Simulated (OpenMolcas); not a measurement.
**CH3BN2 (SMILES B1N=CN1) at CCSD/ANO-L-MB (Cholesky decomposition)**

Aim: the energy difference between two shapes of CH3BN2 at CCSD/ANO-L-MB (Cholesky decomposition), from 2 runs. 

The calculation is run with OpenMolcas 26.06.

8 further runs of the same task are left out: 8 set aside as unsound or not needed.

## Step 1: The molecule

CH3BN2: 7 atoms, total charge 0, spin state singlet. SMILES: `B1N=CN1`. The coordinates come from a GFN2-xTB relaxation.

Bond lengths: B1–N2 1.455 Å, N2–C3 1.302 Å, B1–N4 1.492 Å, C3–N4 1.378 Å, B1–H5 1.158 Å, C3–H6 1.081 Å, N4–H7 1.013 Å. Angles: B1–N2–C3 77.1°, N2–B1–N4 93.1°, N2–C3–N4 105.9°, B1–N4–C3 73.7°, N2–B1–H5 132.8°, N4–B1–H5 129.6°, N2–C3–H6 128.0°, N4–C3–H6 125.8°, B1–N4–H7 131.6°, C3–N4–H7 123.3°.

## Step 2: A single-point energy at CCSD/ANO-L-MB (Cholesky decomposition)

input.xyz reads:

```xyz
7

B     -0.460390     0.685860    -0.526860
N     -1.144840     0.337180     0.708650
C     -0.086300    -0.419810     0.740320
N      0.864650     0.228820    -0.016640
H     -0.825470     0.816370    -1.617780
H      0.019030    -1.399690     1.185300
H      1.633310    -0.248730    -0.473000
```

job.inp reads:

```
* CH3BN2 CCSD

&GATEWAY
 Coord = input.xyz
 Basis = ANO-L-MB
 Group = NoSym

&SEWARD
 Low

&SCF
 PrOrbitals = 1 1

&CHCC
 Frozen = 4
```

Launch:

```
$ export MOLCAS_MEM=1860
$ pymolcas job.inp > job.log
```

What it wrote:

```text
--- Start Module: gateway ---
[...]
--- Stop Module: gateway /rc=_RC_ALL_IS_WELL_ ---
[...]
      Basis functions           23
[...]
--- Start Module: scf ---
[...]
       Convergence after  13 Iterations
[...]
::    Total SCF energy                               -172.7377551075
[...]
      Total spin, S                                     0.0000000000
[...]
      Total electronic charge=   28.000000
      Total            charge=   -0.000000
[...]
      Dipole Moment (debye):
      Origin of the operator (angstrom)=   -0.1701    0.1777    0.2195
                   X=  2.5349E+00               Y= -1.9036E+00               Z= -1.1776E+00           Total=  3.3817E+00
      Quadrupole Moment (debye*angstrom):
[...]
--- Stop Module: scf /rc=_RC_ALL_IS_WELL_ ---
--- Start Module: chcc ---
[...]
--- Stop Module: chcc /rc=_RC_ALL_IS_WELL_ ---
[...]
```

It took 1.9 s on 1 thread of Intel Xeon 6975P-C (Granite Rapids), shared host; peak memory 0.24 GiB.

## Step 3: The distorted shape

input.xyz reads:

```xyz
7

B     -0.578060     0.621575    -0.430831
N     -1.147592     0.565778     0.909571
C     -0.109037    -0.494344     0.753445
N      0.750398     0.312575     0.046137
H     -1.100484     0.762913    -1.517731
H      0.016581    -1.496926     1.211128
H      1.703239    -0.398168    -0.475920
```

job.input reads:

```
&GATEWAY
COORD=input.xyz
BASIS=ANO-L-MB
GROUP=NoSym
&SEWARD
LOW
&SCF
PRORBITALS=1 1
&CHCC
FROZEN=4
```

Launch:

```
$ export MOLCAS_MEM=1860
$ pymolcas job.input > job.log
```

What it wrote:

```text
--- Start Module: gateway ---
[...]
--- Stop Module: gateway /rc=_RC_ALL_IS_WELL_ ---
[...]
      Basis functions           23
[...]
--- Start Module: scf ---
[...]
       Convergence after  15 Iterations
[...]
::    Total SCF energy                               -172.6818648932
[...]
      Total spin, S                                     0.0000000000
[...]
      Total electronic charge=   28.000000
      Total            charge=   -0.000000
[...]
      Dipole Moment (debye):
      Origin of the operator (angstrom)=   -0.2334    0.2233    0.3126
                   X=  2.8494E+00               Y= -2.9587E+00               Z= -9.6720E-01           Total=  4.2200E+00
      Quadrupole Moment (debye*angstrom):
[...]
--- Stop Module: scf /rc=_RC_ALL_IS_WELL_ ---
--- Start Module: chcc ---
[...]
--- Stop Module: chcc /rc=_RC_ALL_IS_WELL_ ---
[...]
```

Run time: 1.9 s. Hardware: 1 thread of Intel Xeon 6975P-C (Granite Rapids), shared host; peak memory 0.24 GiB.

## Step 4: Outcome

At CCSD/ANO-L-MB (Cholesky decomposition), 4 core orbitals frozen:

| quantity | value |
| --- | --- |
| first shape: total energy | -172.96061 Eh |
| first shape: dipole moment (mean-field density) | 3.38 D |
| first shape: HOMO energy (Hartree–Fock orbitals) | -12.20 eV |
| first shape: LUMO energy (Hartree–Fock orbitals) | 0.70 eV |
| first shape: HOMO–LUMO gap (Hartree–Fock orbitals) | 12.90 eV |
| first shape: correlation energy (4 core orbitals frozen) | -222.9 mEh |
| distorted shape: total energy | -172.94135 Eh |
| distorted shape: dipole moment (mean-field density) | 4.22 D |
| distorted shape: HOMO energy (Hartree–Fock orbitals) | -11.05 eV |
| distorted shape: LUMO energy (Hartree–Fock orbitals) | 0.94 eV |
| distorted shape: HOMO–LUMO gap (Hartree–Fock orbitals) | 11.99 eV |
| distorted shape: correlation energy (4 core orbitals frozen) | -259.5 mEh |
| energy change with the atoms displaced | 0.524 eV |

With the atoms displaced the energy rises by 0.52 eV (12.1 kcal/mol). The first shape isn't relaxed at this level, so the change isn't measured from a minimum. The minimal basis adds a large error of its own. Mulliken charges (first shape) of the mean-field density run from -0.66 on N4 to +0.58 on B1; they depend strongly on the basis. Mulliken charges (distorted shape) of the mean-field density run from -0.56 on N4 to +0.45 on B1.
